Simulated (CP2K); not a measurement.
**C3H5ClSi (SMILES C=C=C([SiH3])Cl) at GFN1-xTB**

What is the energy change on altering one bond length of C3H5ClSi at GFN1-xTB? 

The calculation is run with CP2K 2026.2.

4 further runs of the same task are left out: 2 that didn't finish, 2 set aside as unsound or not needed.

## 1. The system as given

C3H5ClSi has 10 atoms, charge 0, and is taken as a singlet. As SMILES, `C=C=C([SiH3])Cl`. The coordinates come from a GFN2-xTB relaxation.

Bond lengths: C1–C2 1.296 Å, C2–C3 1.295 Å, C3–Si4 1.899 Å, C3–Cl5 1.759 Å, C1–H6 1.079 Å, C1–H7 1.078 Å, Si4–H8 1.459 Å, Si4–H9 1.464 Å, Si4–H10 1.464 Å. Some angles: C1–C2–C3 177.7°, C2–C3–Si4 125.1°, C2–C3–Cl5 119.1°, Si4–C3–Cl5 115.8°, C2–C1–H6 121.8°, C2–C1–H7 121.7°, C3–Si4–H8 107.4°, C3–Si4–H9 108.2°, C3–Si4–H10 108.2°, H6–C1–H7 116.5°.

## 2. Energy and gradient at GFN1-xTB

molecule.xyz reads:

```xyz
10

C     -0.666610     2.063820    -0.546370
C     -0.371180     0.802970    -0.583960
C     -0.060650    -0.454580    -0.572380
Si     0.619380    -1.396460     0.929970
Cl    -0.271410    -1.402280    -2.039500
H      0.059170     2.825060    -0.785760
H     -1.651230     2.406740    -0.271820
H      0.824410    -2.781980     0.520600
H     -0.358960    -1.297260     2.014290
H      1.877080    -0.766030     1.334920
```

molecule.inp reads:

```
&GLOBAL
    PROJECT_NAME molecule
    RUN_TYPE ENERGY_FORCE
    PRINT_LEVEL MEDIUM
&END

&FORCE_EVAL
    METHOD Quickstep
    &DFT
        CHARGE 0
        MULTIPLICITY 1
        ! Quickstep
        &QS
            METHOD XTB
            EPS_DEFAULT 1.0E-10
            &XTB
                GFN_TYPE 1
                CHECK_ATOMIC_CHARGES F
            &END
        &END
        ! isolated system
        &POISSON
            PERIODIC NONE
            POISSON_SOLVER ANALYTIC
        &END
        &SCF
            SCF_GUESS ATOMIC
            EPS_SCF 1.0E-06
            MAX_SCF 100
            ADDED_MOS 8
            &DIAGONALIZATION
                ALGORITHM STANDARD
            &END
            &MIXING
                METHOD BROYDEN_MIXING
                ALPHA 0.4
                NBUFFER 8
            &END
            &SMEAR ON
                METHOD FERMI_DIRAC
                ELECTRONIC_TEMPERATURE [K] 300
            &END
        &END
        &PRINT
            &MOMENTS
                PERIODIC F
                REFERENCE COM
                MAX_MOMENT 1
            &END
            &MO ON
                ENERGIES T
                OCCUPATION_NUMBERS T
                NDIGITS 6
                &EACH
                    QS_SCF 0
                &END
                ADD_LAST NUMERIC
            &END
            &HIRSHFELD OFF
            &END
        &END
    &END
    ! atoms, cell and kinds
    &SUBSYS
        ! vacuum box
        &CELL
            ABC [angstrom] 15.5 17.6 16.1
            PERIODIC NONE
        &END
        &TOPOLOGY
            COORD_FILE_NAME molecule.xyz
            COORD_FILE_FORMAT XYZ
            &CENTER_COORDINATES
            &END
        &END
    &END
    ! extra output
    &PRINT
        &FORCES ON
        &END
    &END
&END
```

The run is started by

```sh
OMP_NUM_THREADS=1 cp2k.psmp -i molecule.inp > molecule.out 2>&1
```

The log of the run:

```text
CP2K| version string:                                       CP2K version 2026.2
[...]
 GLOBAL| Method name                                                        CP2K
[...]
 GLOBAL| Run type                                                   ENERGY_FORCE
[...]
                             - Atoms:                                         10
[...]
                             - Spherical basis functions:                     40
[...]
 Number of electrons:                                                         28
[...]
     1 NoMix/Diag. 0.40E+00    0.0     0.26351608       -15.0651584485 -1.51E+01
[...]
    63 Broy./Diag. 0.40E+00    0.0     0.00000060       -15.0752860104 -9.84E-09
  *** SCF run converged in    63 steps ***
[...]
  Fermi energy:                                                -0.29810126672996
[...]
 TB_DIPOLE| Moment [Debye]          0.03116338       0.96433956       0.88711070
 TB_DIPOLE| Derivative [a.u.]       0.00000000       0.00000000       0.00000000
[...]
 ENERGY| Total FORCE_EVAL ( QS ) energy [hartree]            -15.075286028676851
 FORCES| Atomic forces [hartree/bohr]
 FORCES|   Atom     x               y               z               |f|
 FORCES|      1 -4.41802536E-04  2.84627404E-03  2.71158303E-04   2.89309389E-03
 FORCES|      2 -2.01900166E-03  7.84837001E-03 -8.48972679E-04   8.14825344E-03
 FORCES|      3  5.52808159E-03 -1.36856311E-02  7.59517393E-03   1.65994835E-02
 FORCES|      4 -2.15365870E-03  2.16953728E-03 -5.65905576E-03   6.43195537E-03
 FORCES|      5  3.88329181E-04 -3.92474235E-03 -1.98412645E-03   4.41487937E-03
 FORCES|      6  1.14076357E-03  2.91038040E-03 -3.54857406E-04   3.14604186E-03
 FORCES|      7 -2.58094712E-03  2.30846059E-03  7.57895876E-04   3.54466987E-03
 FORCES|      8 -1.90301540E-04  3.43753782E-03  2.08033028E-03   4.02251849E-03
 FORCES|      9  3.88647658E-03 -1.05457393E-03 -2.04982873E-03   4.51869718E-03
 FORCES|     10 -3.55793936E-03 -2.85561273E-03  1.92282641E-04   4.56622702E-03
 FORCES| Sum     4.70110062E-16 -3.58654079E-16 -1.90819582E-17
 FORCES| Total atomic force                                       5.91608265E-16
[...]
```

Run time: 0.69 s. Hardware: 1 thread of Arm Neoverse N1, shared host; peak memory 0.15 GiB.

## 3. The distorted shape, same level

molecule.xyz reads:

```xyz
10

C     -0.687690     1.969032    -0.693110
C     -0.392260     0.708182    -0.730700
C     -0.081730    -0.549368    -0.719120
Si     0.598300    -1.491248     0.783230
Cl    -0.271410    -1.402280    -2.039500
H      0.038090     2.730272    -0.932500
H     -1.672310     2.311952    -0.418560
H      0.803330    -2.876768     0.373860
H     -0.380040    -1.392048     1.867550
H      1.856000    -0.860818     1.188180
```

run.inp reads:

```
&GLOBAL
  PROJECT run
  RUN_TYPE ENERGY_FORCE
  PRINT_LEVEL MEDIUM
&END

&FORCE_EVAL
  METHOD QUICKSTEP
  &DFT
    CHARGE 0
    MULTIPLICITY 1
    &QS
      METHOD XTB
      EPS_DEFAULT 1.0E-10
      &XTB
        GFN_TYPE 1
        CHECK_ATOMIC_CHARGES F
      &END
    &END
    ! isolated system
    &POISSON
      PERIODIC NONE
      POISSON_SOLVER ANALYTIC
    &END
    ! SCF settings
    &SCF
      SCF_GUESS ATOMIC
      EPS_SCF 1.0E-06
      MAX_SCF 100
      ADDED_MOS 8
      &DIAGONALIZATION
        ALGORITHM STANDARD
      &END
      &MIXING
        METHOD BROYDEN_MIXING
        ALPHA 0.4
        NBUFFER 8
      &END
      &SMEAR ON
        METHOD FERMI_DIRAC
        ELECTRONIC_TEMPERATURE [K] 300
      &END
    &END
    &PRINT
      &MOMENTS
        PERIODIC F
        REFERENCE COM
        MAX_MOMENT 1
      &END
      &MO ON
        ENERGIES T
        OCCUPATION_NUMBERS T
        NDIGITS 6
        &EACH
          QS_SCF 0
        &END
        ADD_LAST NUMERIC
      &END
      &HIRSHFELD OFF
      &END
    &END
  &END
  ! atoms, cell and kinds
  &SUBSYS
    ! vacuum box
    &CELL
      ABC [angstrom] 15.5 17.6 15.9
      PERIODIC NONE
    &END
    &TOPOLOGY
      COORD_FILE_NAME molecule.xyz
      COORD_FILE_FORMAT XYZ
      &CENTER_COORDINATES
      &END
    &END
  &END
  &PRINT
    &FORCES ON
    &END
  &END
&END
```

The run is started by

```sh
OMP_NUM_THREADS=1 cp2k.psmp -i run.inp > run.out 2>&1
```

The log of the run:

```text
CP2K| version string:                                       CP2K version 2026.2
[...]
 GLOBAL| Method name                                                        CP2K
[...]
 GLOBAL| Run type                                                   ENERGY_FORCE
[...]
                             - Atoms:                                         10
[...]
                             - Spherical basis functions:                     40
[...]
 Number of electrons:                                                         28
[...]
     1 NoMix/Diag. 0.40E+00    0.0     0.26914803       -15.0453246524 -1.50E+01
[...]
    66 Broy./Diag. 0.40E+00    0.0     0.00000042       -15.0567903069  1.41E-08
  *** SCF run converged in    66 steps ***
[...]
  Fermi energy:                                                -0.28874277603849
[...]
 TB_DIPOLE| Moment [Debye]          0.07850734       0.28267094       0.49199423
 TB_DIPOLE| Derivative [a.u.]       0.00000000       0.00000000       0.00000000
[...]
 ENERGY| Total FORCE_EVAL ( QS ) energy [hartree]            -15.056790341481795
 FORCES| Atomic forces [hartree/bohr]
 FORCES|   Atom     x               y               z               |f|
 FORCES|      1 -1.70296276E-04  2.38697746E-03  8.01599362E-04   2.52373211E-03
 FORCES|      2 -2.92745676E-03  2.32783107E-02  8.66455689E-03   2.50104837E-02
 FORCES|      3  1.81163610E-02  3.90268730E-02  9.20952169E-02   1.01650521E-01
 FORCES|      4 -1.26828948E-03  3.83329876E-03 -1.35596217E-03   4.25926884E-03
 FORCES|      5 -1.25873627E-02 -7.34780954E-02 -1.01438244E-01   1.25885621E-01
 FORCES|      6  1.12595807E-03  3.44726968E-03 -7.37104960E-04   3.70064501E-03
 FORCES|      7 -2.99580505E-03  2.74914739E-03  4.94820116E-04   4.09603543E-03
 FORCES|      8 -3.13619052E-04  3.52923071E-03  1.73861406E-03   3.94672081E-03
 FORCES|      9  4.23988004E-03 -1.48323018E-03 -1.24880610E-03   4.66219596E-03
 FORCES|     10 -3.21936976E-03 -3.28978207E-03  9.85310003E-04   4.70721187E-03
 FORCES| Sum    -1.59160879E-16 -5.48606299E-16  9.49761103E-17
 FORCES| Total atomic force                                       5.79069528E-16
[...]
```

Run time: 0.71 s. Hardware: 1 thread of Arm Neoverse N1, shared host; peak memory 0.15 GiB.

## 4. Outcome

At GFN1-xTB:

```
                                                          quantity          value
                                         first shape: total energy   -15.07529 Eh
            first shape: dipole moment (from atomic charges alone)         1.31 D
                                          first shape: HOMO energy      -11.54 eV
                                          first shape: LUMO energy       -7.20 eV
                                        first shape: HOMO–LUMO gap        4.34 eV
                                    first shape: dispersion energy  -10.28 kJ/mol
                             first shape: largest force on an atom     0.854 eV/Å
                                     distorted shape: total energy   -15.05679 Eh
        distorted shape: dipole moment (from atomic charges alone)         0.57 D
                                      distorted shape: HOMO energy      -11.15 eV
                                      distorted shape: LUMO energy       -6.96 eV
                                    distorted shape: HOMO–LUMO gap        4.19 eV
                                distorted shape: dispersion energy  -10.37 kJ/mol
                         distorted shape: largest force on an atom     6.473 eV/Å
energy change with the C3–Cl5 bond shortened from 1.759 to 1.583 Å       0.503 eV
```

In words: With the C3–Cl5 bond shortened from 1.759 to 1.583 Å the energy rises by 0.50 eV (48.6 kJ/mol). The first shape isn't relaxed at this level, so the change isn't measured from a minimum. The largest force (first shape) is 0.85 eV/Å: the shape isn't a stationary point for this species at this level. The dipole (first shape) comes from point charges on the atoms alone, without atomic dipoles, so it is partial. The dipole (distorted shape) comes from point charges on the atoms alone, without atomic dipoles, so it is partial.
